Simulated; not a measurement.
# TaTiSe4: a trial structure relaxed

Aim: relax a trial structure of TaTiSe4 and see where it ends.

Program: an electronic-structure code. Level of theory: DFT PBE, scalar-relativistic, plane waves, PAW. These are calculated values, not measurements.

## Step 1: Starting point

It takes space group I4/mmm (No. 139, tetragonal). The conventional cell has a = 7.503 Å, b = 7.503 Å, c = 6.301 Å, α = 90.00°, β = 90.00°, γ = 90.00°. Ti (site symmetry 4/mmm) is surrounded by 2 Ta at 3.15 Å and 4 Se at 3.22 Å. Ta (site symmetry 4/mmm) has 4 Se at 2.09 Å as nearest neighbours. Se (site symmetry m2m) is surrounded by 1 Ta at 2.09 Å.

Structure file:

```
Ti Ta Se
1.0
    -3.75150    3.75150    3.15027
     3.75150   -3.75150    3.15027
     3.75150    3.75150   -3.15027
Ti Ta Se
1 1 4
Direct
  0.50000 0.50000 0.00000
  0.00000 0.00000 0.00000
  0.19655 0.19655 0.39310
  0.80345 0.80345 0.60690
  0.19655 0.80345 0.00000
  0.80345 0.19655 0.00000
```

Recipe of the guess: random cell by space group and Wyckoff sites (I4/mmm, No. 139). The dimensions are guesses.

## Step 2: A first look at the guess

Input file input.yaml:

```yaml
crystal:
  lattice:
    - [-3.75150332, 3.75150332, 3.15026665]
    - [3.75150332, -3.75150332, 3.15026665]
    - [3.75150332, 3.75150332, -3.15026665]
  atoms:
    - { symbol: Ti, position: [0.5, 0.5, 0.0], spin: 1.0 }
    - { symbol: Ta, position: [0.0, 0.0, 0.0] }
    - { symbol: Se, position: [0.19654832, 0.19654832, 0.39309664] }
    - { symbol: Se, position: [0.80345168, 0.80345168, 0.60690336] }
    - { symbol: Se, position: [0.19654832, 0.80345168, 0.0] }
    - { symbol: Se, position: [0.80345168, 0.19654832, 0.0] }
basis:
  ecutwfc: 420
kpoints:
  mp_grid: { grid: [4, 4, 4] }
hamiltonian:
  xc: pbe
scf:
  occupations: { method: gaussian, width: 0.1 }
  lower_state_search: "off"
output:
  forces: true
  stress: true
  eigenvalues: true
  populations: true
magnetization:
  spin_polarized: true
```

Run with:

```console
> dft run input.yaml --threads 1 --pin off --max-ram 2560MiB --backend cpu --events-out ev --progress --plain --runs-dir out
```

Standard output, cut to the lines that bear on the results:

```text
Warning: RAYON_NUM_THREADS=1 ignored (pool sized by the plan → 1); use --threads N
[...]
Pseudopotentials: kind: paw
Pseudopotential: Ti, paw, valence charge 12, recommended cutoff 420 eV (normal), Ti.paw
Pseudopotential: Ta, paw, valence charge 13, recommended cutoff 420 eV (normal), Ta.paw
Pseudopotential: Se, paw, valence charge 16, recommended cutoff 420 eV (normal), Se.paw
Functional definition: PBE
[...]
Crystal: 6 atoms, lattice volume = 177.345 Å³
Basis set: ecut = 420 eV, 3475 PW (Γ), exchange–correlation on 90×90×90 points (8 copies of the dense FFT grid, shifted against one another)
Bands: 54, of which v1, the nominal top of the filled ones, is band 45 counted from 1 (44 counted from 0)
[...]
  atom   3  Se     8.18751859     8.18751859     0.00000000
  atom   4  Se    -8.18751859    -8.18751859     0.00000000
  atom   5  Se    -8.18751859     8.18751859     0.00000000
  atom   6  Se     8.18751859    -8.18751859     0.00000000
[...]
--- Stress (GPa, compression-positive) ---
       36.127825       0.000000       0.000000
        0.000000      36.127825       0.000000
        0.000000       0.000000      -1.704284
  P = ⅓ Tr σ = 23.5171 GPa (235.171 kbar)
--- Band table (eV; the first three rows and the last of 26) ---
[...]
--- Löwdin populations: 6 sites ---
  site symbol       q [e]    m [muB]
     0     Ti     11.0799     1.3037
     1     Ta     13.2468    -0.1235
     2     Se     16.0873    -0.0391
     3     Se     16.0873    -0.0391
     4     Se     16.0873    -0.0391
     5     Se     16.0873    -0.0391
  spilling = 0.003641 (of n_electrons = 89.000000)
```

Run time: 42 s. Hardware: 1 thread of Intel Xeon Platinum 8259CL at 2.50GHz (Skylake/Cascade Lake), shared host; peak memory 0.65 GiB.

Site by site:

| atom | moment in the atom's sphere (μB) | Löwdin electrons |
| --- | --- | --- |
| Ti1 | 1.12 | 11.08 |
| Ta2 | -0.04 | 13.25 |
| Se3 | -0.02 | 16.09 |
| Se4 | -0.02 | 16.09 |
| Se5 | -0.02 | 16.09 |
| Se6 | -0.02 | 16.09 |

The Löwdin counts miss 0.32 of the 89 electrons, which the atomic orbitals do not span, so they are no charges.

The probe gives pressure 23.5 GPa, largest force 11.58 eV/Å, gap on this mesh none (metal). A guess like this is first relaxed loosely on the coarse mesh.

## Step 3: Coarse relaxation

input.yaml, as its differences from that of step 2:

```diff
@@ -28 +28,6 @@
   spin_polarized: true
+relax:
+  adjacent_minimum: "off"
+  f_tol: 0.04
+  max_steps: 70
+  cell: { stress_tol: 0.4 }
```

Run with:

```console
> dft run input.yaml --threads 1 --pin off --max-ram 2560MiB --backend cpu --events-out ev --progress --plain --runs-dir out
```

Standard output:

```text
Warning: RAYON_NUM_THREADS=1 ignored (pool sized by the plan → 1); use --threads N
Engine: dft, x86_64-unknown-linux-gnu
Pseudopotentials: kind: paw
Pseudopotential: Ti, paw, valence charge 12, recommended cutoff 420 eV (normal), Ti.paw
Pseudopotential: Ta, paw, valence charge 13, recommended cutoff 420 eV (normal), Ta.paw
Pseudopotential: Se, paw, valence charge 16, recommended cutoff 420 eV (normal), Se.paw
Functional definition: PBE
  parameter kappa = 0.804
  parameter beta = 0.06672455060314922
  exchange = pbe_x(kappa = kappa, mu = beta*pi^2/3)
  correlation = pbe_c(beta = beta)
Crystal: 6 atoms, lattice volume = 177.345 Å³
Basis set: ecut = 420 eV, 3475 PW (Γ), exchange–correlation on 90×90×90 points (8 copies of the dense FFT grid, shifted against one another)
Bands: 54, of which v1, the nominal top of the filled ones, is band 45 counted from 1 (44 counted from 0)
Symmetry: 16 space group operations
Space group: I4/mmm (ITA 139), of the structure as read, at distance tolerance 5.6e-5 Å
Magnetic group: BNS 139.531 (UNI 1191), of the structure as read, at distance tolerance 5.6e-5 Å
k-points: 13 of 64
Non-local potential: Ti, projectors of the file, l = 0: 3, l = 1: 2, l = 2: 3, l = 3: 1
Non-local potential: Ta, projectors of the file, l = 0: 3, l = 1: 2, l = 2: 2, l = 3: 1
Non-local potential: Se, projectors of the file, l = 0: 2, l = 1: 2, l = 2: 3, l = 3: 1
PAW form: soft (Blöchl's): semilocal exchange-correlation on the pseudo side does not see the compensation charge
PAW one-centre angular grid: Ti, 590 points (default); XC on 64 Gauss nodes
PAW one-centre angular grid: Ta, 590 points (default); XC on 64 Gauss nodes
PAW one-centre angular grid: Se, 590 points (default); XC on 64 Gauss nodes
Initial density: superposition of atomic densities (chi_scale 0.1, normalization cell, long waves kept (reshape's long-wave potential 0.01 eV rms))
Starting moments: Σ|m| = 1 μB on 1 of 6 sites
Initial wavefunctions: pseudopotential atomic-orbital guess
Functional: x = pbe(κ = 0.804, μ = 0.2195149727645171), c = pbe(β = 0.06672455060314922)
SCF iter   1: F=—  HF=-34305.759743 eV  |F-HF|=—  |Δ(HF+E_count)|=         —  Δρ=6.50e-2 (↑6.50e-2 ↓3.65e-2)  dr2=4.05e1  dr2_m=1.07e0  M=2.295 μB ∫|m|=2.638 μB  β_m=1.00  ethr=3.10e-3  ⟨swp⟩=6.1  Hψ=4962  notcnv=0
preconditioner: auto → Kerker (q_TF=auto, 2.432 Å⁻¹)  [metal: Δε(μ)=0.038 eV  Ē_g=6.746 eV  σ=0.100 eV  W_gap=0.21  n_scr=46 (ndim 8)  ℏωp=16.0 eV  f_vac=0.150  D(μ)=10.05/eV (n_scr^D=102)]
spin=Collinear: Kerker preconditioning applied to the charge; magnetization (m = ρ↑ − ρ↓) channel mixes plain (no charge-response kernel on spin).
SCF iter   2: F=—  HF=-34302.450008 eV  |F-HF|=—  |Δ(HF+E_count)|=    3.31e0  Δρ=5.34e-2 (↑5.34e-2 ↓2.49e-2)  dr2=1.72e1  dr2_m=1.23e0  M=0.854 μB ∫|m|=1.131 μB  β_m=0.30  ethr=3.10e-3  ⟨swp⟩=3.0  Hψ=3126  notcnv=0  defer=45
SCF iter   3: F=—  HF=-34301.040062 eV  |F-HF|=—  |Δ(HF+E_count)|=    1.41e0  Δρ=2.09e-2 (↑2.09e-2 ↓1.81e-2)  dr2=6.98e0  dr2_m=1.99e-2  M=1.787 μB ∫|m|=2.317 μB  β_m=1.00  ethr=3.10e-3  ⟨swp⟩=3.1  Hψ=2385  notcnv=0  defer=51
SCF iter   4: F=—  HF=-34300.043569 eV  |F-HF|=—  |Δ(HF+E_count)|=   9.96e-1  Δρ=1.38e-2 (↑1.38e-2 ↓1.13e-2)  dr2=5.43e-1  dr2_m=1.61e-1  M=1.140 μB ∫|m|=1.829 μB  β_m=0.30  ethr=3.10e-3  ⟨swp⟩=2.9  Hψ=2159  notcnv=0  defer=55
SCF iter   5: F=—  HF=-34299.943142 eV  |F-HF|=—  |Δ(HF+E_count)|=   1.00e-1  Δρ=7.87e-3 (↑5.08e-3 ↓7.87e-3)  dr2=3.29e-1  dr2_m=3.88e-2  M=1.274 μB ∫|m|=1.952 μB  β_m=1.00  ethr=6.10e-4  ⟨swp⟩=2.5  Hψ=2226  notcnv=0  defer=58
SCF iter   6: F=—  HF=-34299.999767 eV  |F-HF|=—  |Δ(HF+E_count)|=   5.66e-2  Δρ=1.47e-2 (↑1.47e-2 ↓2.95e-3)  dr2=6.56e-1  dr2_m=1.02e-1  M=0.893 μB ∫|m|=1.501 μB  β_m=0.30  ethr=3.70e-4  ⟨swp⟩=2.2  Hψ=1830  notcnv=0  defer=58
SCF iter   7: F=—  HF=-34300.186890 eV  |F-HF|=—  |Δ(HF+E_count)|=   1.87e-1  Δρ=3.14e-2 (↑3.14e-2 ↓8.70e-3)  dr2=5.37e0  dr2_m=2.51e-1  M=1.784 μB ∫|m|=2.411 μB  β_m=1.00  ethr=3.70e-4  ⟨swp⟩=2.9  Hψ=2844  notcnv=0  defer=59
SCF iter   8: F=—  HF=-34299.933970 eV  |F-HF|=—  |Δ(HF+E_count)|=   2.53e-1  Δρ=1.04e-2 (↑1.04e-2 ↓9.23e-3)  dr2=2.83e-2  dr2_m=1.54e-1  M=1.167 μB ∫|m|=1.838 μB  β_m=0.30  ethr=3.70e-4  ⟨swp⟩=2.7  Hψ=2642  notcnv=0  defer=57
SCF iter   9: F=—  HF=-34299.972965 eV  |F-HF|=—  |Δ(HF+E_count)|=   3.90e-2  Δρ=7.43e-3 (↑6.63e-3 ↓7.43e-3)  dr2=1.26e-2  dr2_m=7.84e-2  M=1.157 μB ∫|m|=1.822 μB  β_m=0.30  ethr=3.18e-5  ⟨swp⟩=2.0  Hψ=2242  notcnv=0  defer=57
SCF iter  10: F=—  HF=-34300.002426 eV  |F-HF|=—  |Δ(HF+E_count)|=   2.95e-2  Δρ=6.22e-3 (↑2.27e-3 ↓6.22e-3)  dr2=1.19e-1  dr2_m=2.27e-2  M=1.219 μB ∫|m|=1.879 μB  β_m=0.30  ethr=1.41e-5  ⟨swp⟩=2.0  Hψ=2626  notcnv=0  defer=57
Mixer restart at iter 10: flushing history
spin-set hold released at iteration 10 (site moments contracting): the magnetisation degrees of freedom join the quasi-Newton model from the next iteration; the mixer history was flushed
SCF iter  11: F=—  HF=-34300.021260 eV  |F-HF|=—  |Δ(HF+E_count)|=   1.88e-2  Δρ=1.23e-2 (↑1.23e-2 ↓3.77e-3)  dr2=2.84e-1  dr2_m=1.01e-1  M=0.960 μB ∫|m|=1.583 μB  β_m=0.15  ethr=1.41e-5  ⟨swp⟩=2.0  Hψ=2634  notcnv=0  defer=57  recentre
SCF iter  12: F=—  HF=-34300.010318 eV  |F-HF|=—  |Δ(HF+E_count)|=   1.09e-2  Δρ=4.98e-3 (↑3.10e-3 ↓4.98e-3)  dr2=3.31e-2  dr2_m=2.38e-2  M=1.154 μB ∫|m|=1.802 μB  β_m=0.04  ethr=1.41e-5  ⟨swp⟩=2.1  Hψ=2717  notcnv=0  defer=55
SCF iter  13: F=—  HF=-34300.016583 eV  |F-HF|=—  |Δ(HF+E_count)|=   6.26e-3  Δρ=4.08e-3 (↑4.03e-3 ↓4.08e-3)  dr2=4.60e-3  dr2_m=2.55e-2  M=1.104 μB ∫|m|=1.743 μB  β_m=0.09  ethr=1.41e-5  ⟨swp⟩=1.0  Hψ=1401  notcnv=0  defer=55
SCF iter  14: F=—  HF=-34300.031386 eV  |F-HF|=—  |Δ(HF+E_count)|=   1.48e-2  Δρ=3.23e-3 (↑3.23e-3 ↓2.85e-3)  dr2=1.37e-3  dr2_m=1.47e-2  M=1.065 μB ∫|m|=1.677 μB  β_m=0.39  ethr=5.17e-6  ⟨swp⟩=2.0  Hψ=2478  notcnv=0  defer=55
SCF iter  15: F=—  HF=-34300.046950 eV  |F-HF|=—  |Δ(HF+E_count)|=   1.56e-2  Δρ=1.36e-3 (↑1.36e-3 ↓3.58e-4)  dr2=3.63e-3  dr2_m=7.13e-4  M=1.032 μB ∫|m|=1.564 μB  β_m=0.70  ethr=1.54e-6  ⟨swp⟩=2.7  Hψ=2707  notcnv=0  defer=55
SCF iter  16: F=—  HF=-34300.046957 eV  |F-HF|=—  |Δ(HF+E_count)|=   6.49e-6  Δρ=4.87e-4 (↑4.87e-4 ↓1.70e-4)  dr2=2.30e-4  dr2_m=1.24e-4  M=1.023 μB ∫|m|=1.549 μB  β_m=0.85  ethr=1.54e-6  ⟨swp⟩=2.0  Hψ=2162  notcnv=0  defer=55
SCF iter  17: F=—  HF=-34300.047350 eV  |F-HF|=—  |Δ(HF+E_count)|=   3.93e-4  Δρ=1.91e-4 (↑1.91e-4 ↓5.12e-5)  dr2=7.57e-5  dr2_m=1.66e-5  M=1.026 μB ∫|m|=1.541 μB  β_m=0.92  ethr=2.59e-7  ⟨swp⟩=2.0  Hψ=2284  notcnv=0  defer=55
SCF iter  18: F=—  HF=-34300.047526 eV  |F-HF|=—  |Δ(HF+E_count)|=   1.76e-4  Δρ=8.06e-5 (↑8.06e-5 ↓2.89e-5)  dr2=2.48e-5  dr2_m=3.60e-6  M=1.030 μB ∫|m|=1.538 μB  β_m=0.96  ethr=8.51e-8  ⟨swp⟩=2.0  Hψ=2508  notcnv=0  defer=55
SCF iter  19: F=—  HF=-34300.047542 eV  |F-HF|=—  |Δ(HF+E_count)|=   1.66e-5  Δρ=9.31e-5 (↑9.31e-5 ↓9.48e-6)  dr2=3.44e-5  dr2_m=3.60e-6  M=1.031 μB ∫|m|=1.540 μB  β_m=0.98  ethr=2.78e-8  ⟨swp⟩=2.0  Hψ=2057  notcnv=0  defer=55
SCF iter  20: F=—  HF=-34300.047542 eV  |F-HF|=—  |Δ(HF+E_count)|=   1.02e-7  Δρ=2.79e-5 (↑2.79e-5 ↓5.01e-6)  dr2=3.38e-6  dr2_m=3.01e-7  M=1.030 μB ∫|m|=1.541 μB  β_m=0.99  ethr=2.78e-8  ⟨swp⟩=1.5  Hψ=1362  notcnv=0  defer=55
SCF iter  21: F=—  HF=-34300.047543 eV  |F-HF|=—  |Δ(HF+E_count)|=   3.84e-7  Δρ=9.97e-6 (↑9.97e-6 ↓3.62e-6)  dr2=1.84e-7  dr2_m=5.73e-8  M=1.029 μB ∫|m|=1.541 μB  β_m=1.00  ethr=3.80e-9  ⟨swp⟩=2.0  Hψ=1575  notcnv=0  defer=55
iter 22 did not close the SCF: its close was put off for a magnetic moment that had not settled (scf_convergence_deferred on its scf_iter line)
SCF iter  22: F=-34300.047543 eV  HF=-34300.047543 eV  |F-HF|=3.73e-8  |Δ(HF+E_count)|=   1.99e-7  Δρ=2.39e-6 (↑2.23e-6 ↓2.39e-6)  dr2=5.41e-8  dr2_m=3.41e-9  M=1.029 μB ∫|m|=1.541 μB  β_m=0.89  ethr=1.12e-10  ⟨swp⟩=10.8  Hψ=6056  notcnv=0
iter 23 did not close the SCF: its close was put off for a magnetic moment that had not settled (scf_convergence_deferred on its scf_iter line)
SCF iter  23: F=-34300.047543 eV  HF=-34300.047543 eV  |F-HF|=8.60e-8  |Δ(HF+E_count)|=   2.29e-8  Δρ=5.32e-6 (↑5.32e-6 ↓6.74e-7)  dr2=9.73e-8  dr2_m=1.21e-8  M=1.029 μB ∫|m|=1.540 μB  β_m=0.82  ethr=6.08e-11  ⟨swp⟩=2.0  Hψ=4935  notcnv=0
SCF iter  24: F=-34300.047543 eV  HF=-34300.047543 eV  |F-HF|=8.70e-9  |Δ(HF+E_count)|=  8.73e-10  Δρ=1.91e-6 (↑1.91e-6 ↓3.58e-7)  dr2=1.07e-8  dr2_m=1.83e-9  M=1.029 μB ∫|m|=1.540 μB  ethr=6.08e-11  ⟨swp⟩=2.0  Hψ=3963  notcnv=0
SCF 1 converged in 24 iterations: F = -34300.047543 eV  dr2 = 1.07e-8
relax step   1: F+E_penalty+E_count = -34300.04754288 eV  Δ(F+E_penalty+E_count) = +0.000e0 eV  max|allowed force component| = 8.188e0 eV/Å  Δτ_max = 0.0000 Å  P = +23.517 GPa  Ω = 177.345 Å³  (24 SCF iters, dr2 threshold 1.00e-7 eV, accepted)
[... from here on, the SCF cycles and remarks between the steps are left out ...]
relax step   2: F+E_penalty+E_count = -34306.34123549 eV  Δ(F+E_penalty+E_count) = -6.294e0 eV  max|allowed force component| = 2.328e0 eV/Å  Δτ_max = 0.1990 Å  P = +1.802 GPa  Ω = 183.696 Å³  energy of the carried Pulay correction = -9.479e-4 eV  (18 SCF iters, dr2 threshold 6.00e-7 eV, accepted)
relax step   3: F+E_penalty+E_count = -34308.29371178 eV  Δ(F+E_penalty+E_count) = -1.952e0 eV  max|allowed force component| = 1.472e0 eV/Å  Δτ_max = 0.1877 Å  P = +0.324 GPa  Ω = 159.970 Å³  energy of the carried Pulay correction = +2.776e-3 eV  (13 SCF iters, dr2 threshold 6.00e-7 eV, accepted)
relax step   4: F+E_penalty+E_count = -34308.85226458 eV  Δ(F+E_penalty+E_count) = -5.586e-1 eV  max|allowed force component| = 2.221e-2 eV/Å  Δτ_max = 0.1974 Å  P = +5.246 GPa  Ω = 140.817 Å³  energy of the carried Pulay correction = +6.189e-3 eV  (13 SCF iters, dr2 threshold 6.00e-7 eV, accepted)
relax step   5: F+E_penalty+E_count = -34308.99207423 eV  Δ(F+E_penalty+E_count) = -1.398e-1 eV  max|allowed force component| = 7.179e-2 eV/Å  Δτ_max = 0.0030 Å  P = +2.047 GPa  Ω = 144.351 Å³  energy of the carried Pulay correction = +5.528e-3 eV  (9 SCF iters, dr2 threshold 6.00e-7 eV, accepted)
relax step   6: F+E_penalty+E_count = -34309.01132831 eV  Δ(F+E_penalty+E_count) = -1.925e-2 eV  max|allowed force component| = 2.151e-2 eV/Å  Δτ_max = 0.0139 Å  P = -0.544 GPa  Ω = 150.053 Å³  energy of the carried Pulay correction = +4.493e-3 eV  (11 SCF iters, dr2 threshold 6.00e-7 eV, accepted)
relax step   7: F+E_penalty+E_count = -34309.01832719 eV  Δ(F+E_penalty+E_count) = -6.999e-3 eV  max|allowed force component| = 3.286e-3 eV/Å  Δτ_max = 0.0021 Å  P = +0.207 GPa  Ω = 147.878 Å³  energy of the carried Pulay correction = +4.883e-3 eV  (13 SCF iters, dr2 threshold 6.00e-7 eV, accepted)
relax step   8: F+E_penalty+E_count = -34309.01610380 eV  Δ(F+E_penalty+E_count) = +2.223e-3 eV  max|allowed force component| = 3.245e-3 eV/Å  Δτ_max = 0.0000 Å  P = +0.190 GPa  Ω = 147.878 Å³  stress off target by 2.79e-1 GPa  SCF on the basis re-selected at this cell (its energy is not comparable with the rows above)  (7 SCF iters)
basis re-selected at this cell: Δ(F+E_penalty+E_count) = +2.223e-3 eV, ΔP = -0.017 GPa vs the last step (what re-selecting the basis moved, of the pressure what is left beyond the Pulay correction that the steps carried, after the strain that the cell walked since its last selection, with what the two solves' SCF thresholds leave and, on support functions, any second-order correction that the steps lacked; it is no measure of the basis error at this ecutwfc). The dense FFT grid was sized anew with the basis: this SCF ran on 40×40×40 points, the steps before it on 45×45×45, so part of this shift can come from that change (see relax.cell in the input reference). This SCF's stress stands 2.79e-1 GPa from its target on what of the cell is left free (relax.cell.stress_tol is 4.00e-1 GPa) and its largest allowed force component is 3.24e-3 eV/Å (relax.f_tol is 4.00e-2 eV/Å): within both
SCF converged after 7 iterations
Magnetization: 0.0001 μB (44.5000 up, 44.5000 down)
Absolute magnetization: 0.0001 μB (∫|ρ↑−ρ↓|, with the PAW one-centre terms)
Spin contamination: 0.0000 ħ² per cell (⟨S²⟩ above its minimum at these occupations)
Per-site moments (μB) at R_I (Å): [(5.632194144113208e-5, 1.0358321134096173), (-6.436100519097225e-6, 1.0376016281587257), (3.7493531313237038e-6, 1.0358321134096178), (3.74935313131237e-6, 1.0358321134096176), (3.749353131352558e-6, 1.0358321134096173), (3.7493531314446093e-6, 1.0358321134096178)]
Free energy (F): -34309.016104 eV
Harris-Foulkes:  -34309.016104 eV  (|F-HF|=2.91e-10)
Internal energy: -34308.991797 eV  (E = F + TS)
E sigma→0 (E₀):  -34309.003951 eV
Entropy (-TS):   -0.024306 eV (-4.051 meV/atom)
Fermi energy:    8.910302 eV
--- Per-component energies (eV) ---
  E_band       = -1954.946385
  E_kinetic    = 1109.312450
  E_local      = -12195.967858  (includes V_loc(G=0)·N_el)
  E_nonlocal   = -2358.519672
  E_hartree    = 5807.420631
  E_xc         = -730.415091
  E_vxc        = -715.590680  (∫ρ·V_xc dr)
  E_paw        = -17089.868426  (= ΣΔE_a)
  E_vpaw       = 590.978677  (= ΣTr[D̂ρ^β])
  E_aug_tail   = -0.002128  (compensation charges beyond the density's cutoff)
  E_ewald      = -8850.951704
  E_smearing   = -0.024306  (= −TS)
  E_closure    = 0.000000  (closes the sum)
  Σ components = -34309.016104   (vs F -34309.016104, Δ=0.00e0)
--- Forces (eV/Å), atoms counted from 1 ---
  atom   1  Ti     0.00000000    -0.00000000     0.00000000
  atom   2  Ta    -0.00000000    -0.00000000     0.00000000
  atom   3  Se    -0.00324481    -0.00324481     0.00000000
  atom   4  Se     0.00324481     0.00324481     0.00000000
  atom   5  Se     0.00324481    -0.00324481     0.00000000
  atom   6  Se    -0.00324481     0.00324481    -0.00000000
  max |Σ_I F_I| component: 4.34e-19 eV/Å
--- Stress (GPa, compression-positive) ---
        0.278637      -0.000000      -0.000000
       -0.000000       0.278637       0.000000
       -0.000000       0.000000       0.013165
  P = ⅓ Tr σ = 0.1901 GPa (1.901 kbar)
--- Band table (eV; the first three rows and the last of 26) ---
  k-point 0 ↑: bands = ["-59.3796", "-48.3159", "-39.0086", "-39.0082", "-38.9924", "-38.9924", "-38.9609", "-38.9604", "-38.9562", "-38.9562", "-38.9492", "-38.9488", "-38.9448", "-38.9448", "-38.8378", "-38.8378", "-38.8373", "-38.8370", "-38.8277", "-38.8262", "-38.8262", "-38.8253", "-26.0259", "-26.0259", "-25.7142", "-24.6907", "-24.6907", "-24.3764", "-5.4596", "-4.5051", "-2.8755", "-2.8755", "3.6143", "3.6143", "4.0132", "4.6494", "4.6494", "5.2796", "5.6652", "6.9095", "7.5348", "7.5348", "8.5357", "9.7936", "9.8475", "9.8475", "10.1953", "10.2931", "10.7906", "11.0627", "11.0627", "11.2936", "11.4506", "11.4681"]
[... 3 lines left out ...]
--- Relaxed structure (7 steps of the walk, 7 accepted, 1 SCFs on fresh bases) ---
  F+E_penalty+E_count = -34309.01610380 eV   max|allowed force component| = 3.245e-3 eV/Å   (the final SCF, on the basis selected at the relaxed cell)
  cell:  # Å, volume = 147.8776 Å³
    - [-3.5542765066762936, 3.5542765066762936, 2.926441802292639]
    - [3.5542765066762936, -3.5542765066762936, 2.926441802292639]
    - [3.5542765066762936, 3.5542765066762936, -2.926441802292639]
  atoms:
    - { symbol: Ti, position: [0.5, 0.5, 6.550773689040685e-19] }
    - { symbol: Ta, position: [3.8533962876710174e-20, 6.165434060273587e-19, 6.550773689040687e-19] }
    - { symbol: Se, position: [0.25021335559386737, 0.25021335559386737, 0.5004267111877347] }
    - { symbol: Se, position: [0.7497866444061325, 0.7497866444061325, 0.49957328881226515] }
    - { symbol: Se, position: [0.25021335559386737, 0.7497866444061325, -5.551115123125783e-17] }
    - { symbol: Se, position: [0.7497866444061326, 0.25021335559386737, 0.0] }
--- Löwdin populations: 6 sites ---
  site symbol       q [e]    m [muB]
     0     Ti     11.4278     0.0001
     1     Ta     12.6963    -0.0000
     2     Se     16.1487     0.0000
     3     Se     16.1487     0.0000
     4     Se     16.1487     0.0000
     5     Se     16.1487     0.0000
  spilling = 0.003159 (of n_electrons = 89.000000)
```

Wall time 3.5 min (1 thread of Intel Xeon Platinum 8259CL at 2.50GHz (Skylake/Cascade Lake), shared host); peak memory 0.69 GiB.

Step by step:

| step | energy from step 1 (eV/cell) | largest force component (eV/Å) | pressure (GPa) | volume (Å³) |
| --- | --- | --- | --- | --- |
| 1 | 0.0000 | 8.1875 | 23.52 | 177.34 |
| 2 | -6.2937 | 2.3278 | 1.80 | 183.70 |
| 3 | -8.2462 | 1.4722 | 0.32 | 159.97 |
| 4 | -8.8047 | 0.0222 | 5.25 | 140.82 |
| 5 | -8.9445 | 0.0718 | 2.05 | 144.35 |
| 6 | -8.9638 | 0.0215 | -0.54 | 150.05 |
| 7 | -8.9708 | 0.0033 | 0.21 | 147.88 |
| 8 | -8.9686 | 0.0032 | 0.19 | 147.88 |

Step 1 is the start. Step 8 repeats the geometry before it on a plane-wave basis chosen anew for that cell, so its energy need not be comparable with the rows above.

Lengths and angles in the start's conventional setting:

|  | before | after | change |
| --- | --- | --- | --- |
| a (Å) | 7.503 | 7.109 | -5.3 % |
| b (Å) | 7.503 | 7.109 | -5.3 % |
| c (Å) | 6.301 | 5.853 | -7.1 % |
| volume (Å³/atom) | 29.56 | 24.65 | -16.6 % |
| shortest distance (Å) | 2.086 | 2.511 | +20.4 % |
| space group (0.01 Å) | I4/mmm | I4/mmm | same |

Forces and stress were held to the start's 16 operations: a distortion of lower symmetry was not tested.

Per atom:

```
atom  Löwdin electrons
 Ti1             11.43
 Ta2             12.70
 Se3             16.15
 Se4             16.15
 Se5             16.15
 Se6             16.15
```

The Löwdin counts miss 0.28 of the 89 electrons, which the atomic orbitals do not span, so they are no charges.

(Part 1 of 2 ends here.)
